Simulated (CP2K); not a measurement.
# CH5F2SbSi (SMILES [F][Sb]([F])[CH2][SiH3]): PM3

Aim: the vertical ionisation energy of CH5F2SbSi at PM3, from 2 runs. 

The results are computed with CP2K 2026.2.

2 further runs of the same task are left out: 2 set aside as unsound or not needed.

### Step 1. The structure to begin with

CH5F2SbSi has 10 atoms, charge 0, and is taken as a singlet. As SMILES, `[F][Sb]([F])[CH2][SiH3]`. The shape comes from a force field and isn't a relaxed structure. This is one conformer, not always the lowest.

Bond lengths: F1–Sb2 1.980 Å, Sb2–F3 1.974 Å, Sb2–C4 2.192 Å, C4–Si5 1.909 Å, C4–H6 1.038 Å, C4–H7 1.128 Å, Si5–H8 1.431 Å, Si5–H9 1.459 Å, Si5–H10 1.447 Å. Some angles: F1–Sb2–F3 90.2°, F1–Sb2–C4 92.1°, F3–Sb2–C4 91.3°, Sb2–C4–Si5 107.5°, Sb2–C4–H6 110.4°, Sb2–C4–H7 107.2°, Si5–C4–H6 111.3°, Si5–C4–H7 107.4°, C4–Si5–H8 110.8°, C4–Si5–H9 106.2°.

### Step 2. The energy at PM3

mol.inp

```
&GLOBAL
  PROJECT_NAME mol
  RUN_TYPE ENERGY
  PRINT_LEVEL MEDIUM
&END GLOBAL
&FORCE_EVAL
  METHOD QUICKSTEP
  &DFT
    &QS
      METHOD PM3
      EPS_DEFAULT 1.0E-10
      &SE
        &COULOMB
          CUTOFF [angstrom] 50
          RC_RANGE [angstrom] 0
        &END COULOMB
        &EXCHANGE
          CUTOFF [angstrom] 50
          RC_RANGE [angstrom] 0
        &END EXCHANGE
      &END SE
    &END QS
    &POISSON
      PERIODIC NONE
      POISSON_SOLVER ANALYTIC
    &END POISSON
    ! self-consistent field
    &SCF
      SCF_GUESS ATOMIC
      EPS_SCF 1.0E-07
      MAX_SCF 80
      ADDED_MOS 4
      &DIAGONALIZATION
        ALGORITHM STANDARD
      &END DIAGONALIZATION
      &MIXING
        METHOD DIRECT_P_MIXING
        ALPHA 0.4
      &END MIXING
    &END SCF
    ! extra output
    &PRINT
      &MOMENTS
        PERIODIC F
        REFERENCE COM
        MAX_MOMENT 1
      &END MOMENTS
      &MO ON
        ENERGIES T
        OCCUPATION_NUMBERS T
        NDIGITS 6
        &EACH
          QS_SCF 0
        &END EACH
        ADD_LAST NUMERIC
      &END MO
      &HIRSHFELD OFF
      &END HIRSHFELD
    &END PRINT
  &END DFT
  &SUBSYS
    &CELL
      ABC 11.7 11.1 13.2
      PERIODIC NONE
    &END CELL
    &COORD
      UNIT bohr
      F     -3.7856883     0.7445521     2.8453606
      Sb    -0.7846143     2.8916589     2.2211841
      F      0.5330917     2.0603684     5.6098410
      C      1.3042890    -0.2602153     0.5295013
      Si    -0.0806913    -0.8445186    -2.7495515
      H      3.2166918     0.1611936     0.4316134
      H      0.9034781    -1.9900706     1.7103911
      H     -2.7323550    -1.3466188    -2.5940271
      H      0.3376941     1.4722856    -4.1829088
      H      1.2453295    -2.9855783    -3.8159240
    &END COORD
    &TOPOLOGY
      &CENTER_COORDINATES
      &END CENTER_COORDINATES
    &END TOPOLOGY
  &END SUBSYS
&END FORCE_EVAL
```

On the command line:

```console
OMP_NUM_THREADS=1 cp2k.psmp -i mol.inp -o mol.out
```

Standard output:

```text
CP2K| version string:                                       CP2K version 2026.2
[...]
 GLOBAL| Method name                                                        CP2K
[...]
 GLOBAL| Run type                                                         ENERGY
[...]
                             - Atoms:                                         10
[...]
                             - Spherical basis functions:                     25
[...]
 Number of electrons:                                                         32
[...]
     1 P_Mix/Diag. 0.40E+00    0.0     0.94406533       -42.4728154859 -4.25E+01
[...]
    17 DIIS/Diag.  0.33E-07    0.0     0.00000006       -47.7597632181 -5.33E-13
  *** SCF run converged in    17 steps ***
  Core-core repulsion energy [eV]:                           1982.77055903450810
  Core Hamiltonian energy [eV]:                             -2155.98492892582772
  Two-electron integral energy [eV]:                        -2252.78975986745991
  Electronic energy [eV]:                                   -3282.37980885955722
  Total energy [eV]:                                        -1299.60924982504957
  Atomic reference energy [eV]:                              1296.14377787196349
  Heat of formation [kcal/mol]:                               -79.91568806595095
[...]
 SE_DIPOLE| Moment [Debye]         -1.57923852      -2.07783155       3.59487777
 SE_DIPOLE| Derivative [a.u.]       0.00000000       0.00000000       0.00000000
 ENERGY| Total FORCE_EVAL ( QS ) energy [hartree]            -47.759763218066631
[...]
```

Wall time 0.22 s (1 thread of Arm Neoverse V2, shared host).

### Step 3. The doublet cation

gas.inp

```
&GLOBAL
  PROJECT_NAME gas
  RUN_TYPE ENERGY
  PRINT_LEVEL MEDIUM
&END GLOBAL

&FORCE_EVAL
  METHOD QS
  &DFT
    CHARGE 1
    MULTIPLICITY 2
    LSD T
    &QS
      METHOD PM3
      EPS_DEFAULT 1.0E-10
      &SE
        &COULOMB
          CUTOFF [angstrom] 50
          RC_RANGE [angstrom] 0
        &END COULOMB
        &EXCHANGE
          CUTOFF [angstrom] 50
          RC_RANGE [angstrom] 0
        &END EXCHANGE
      &END SE
    &END QS
    &POISSON
      PERIODIC NONE
      POISSON_SOLVER ANALYTIC
    &END POISSON
    &SCF
      SCF_GUESS ATOMIC
      EPS_SCF 1.0E-07
      MAX_SCF 100
      &DIAGONALIZATION
        ALGORITHM STANDARD
      &END DIAGONALIZATION
      &MIXING
        METHOD DIRECT_P_MIXING
        ALPHA 0.4
      &END MIXING
    &END SCF
    &PRINT
      &MOMENTS
        PERIODIC F
        REFERENCE COM
        MAX_MOMENT 1
      &END MOMENTS
      &MO ON
        ENERGIES T
        OCCUPATION_NUMBERS T
        NDIGITS 6
        &EACH
          QS_SCF 0
        &END EACH
        ADD_LAST NUMERIC
      &END MO
      &HIRSHFELD OFF
      &END HIRSHFELD
    &END PRINT
  &END DFT
  ! structure
  &SUBSYS
    &CELL
      ABC [angstrom] 11.7 11.1 13.2
      PERIODIC NONE
    &END CELL
    &COORD
      UNIT bohr
      F     -3.7856883     0.7445521     2.8453606
      Sb    -0.7846143     2.8916589     2.2211841
      F      0.5330917     2.0603684     5.6098410
      C      1.3042890    -0.2602153     0.5295013
      Si    -0.0806913    -0.8445186    -2.7495515
      H      3.2166918     0.1611936     0.4316134
      H      0.9034781    -1.9900706     1.7103911
      H     -2.7323550    -1.3466188    -2.5940271
      H      0.3376941     1.4722856    -4.1829088
      H      1.2453295    -2.9855783    -3.8159240
    &END COORD
    &TOPOLOGY
      &CENTER_COORDINATES
      &END CENTER_COORDINATES
    &END TOPOLOGY
  &END SUBSYS
&END FORCE_EVAL
```

On the command line:

```console
OMP_NUM_THREADS=1 cp2k.psmp gas.inp > gas.out
```

Standard output:

```text
CP2K| version string:                                       CP2K version 2026.2
[...]
 GLOBAL| Method name                                                        CP2K
[...]
 GLOBAL| Run type                                                         ENERGY
[...]
                             - Atoms:                                         10
[...]
                             - Spherical basis functions:                     25
[...]
 Number of electrons:                                                         16
[...]
     1 P_Mix/Diag. 0.40E+00    0.0     0.49057468       -41.9775193438 -4.20E+01
[...]
    34 DIIS/Diag.  0.78E-07    0.0     0.00000007       -47.3913698518 -1.42E-13
  *** SCF run converged in    34 steps ***
  Core-core repulsion energy [eV]:                           1982.77055903450810
  Core Hamiltonian energy [eV]:                             -2121.98126173562105
  Two-electron integral energy [eV]:                        -2300.74810764870062
  Electronic energy [eV]:                                   -3272.35531555997113
  Total energy [eV]:                                        -1289.58475652546304
  Atomic reference energy [eV]:                              1296.14377787196349
  Heat of formation [kcal/mol]:                               151.25463747529392
[...]
 SE_DIPOLE| Moment [Debye]         -2.76644583      -0.34910759       5.81119339
 SE_DIPOLE| Derivative [a.u.]       0.00000000       0.00000000       0.00000000
 ENERGY| Total FORCE_EVAL ( QS ) energy [hartree]            -47.391369851803816
[...]
```

It took 0.26 s on 1 thread of Arm Neoverse V2, shared host.

### Step 4. What came out

At PM3:

| quantity | value |
| --- | --- |
| singlet CH5F2SbSi: total energy | -47.75976 Eh |
| singlet CH5F2SbSi: dipole moment | 4.44 D |
| singlet CH5F2SbSi: HOMO energy | -10.48 eV |
| singlet CH5F2SbSi: LUMO energy | -0.68 eV |
| singlet CH5F2SbSi: HOMO–LUMO gap | 9.80 eV |
| singlet CH5F2SbSi: heat of formation | -79.9 kcal/mol |
| doublet cation: total energy | -47.39137 Eh |
| doublet cation: HOMO energy (highest over α and β) | -15.92 eV |
| doublet cation: heat of formation | 151.3 kcal/mol |
| vertical ionisation energy (to the doublet cation) | 10.024 eV |

What this shows: Removing an electron at fixed nuclei costs 10.02 eV (231 kcal/mol).
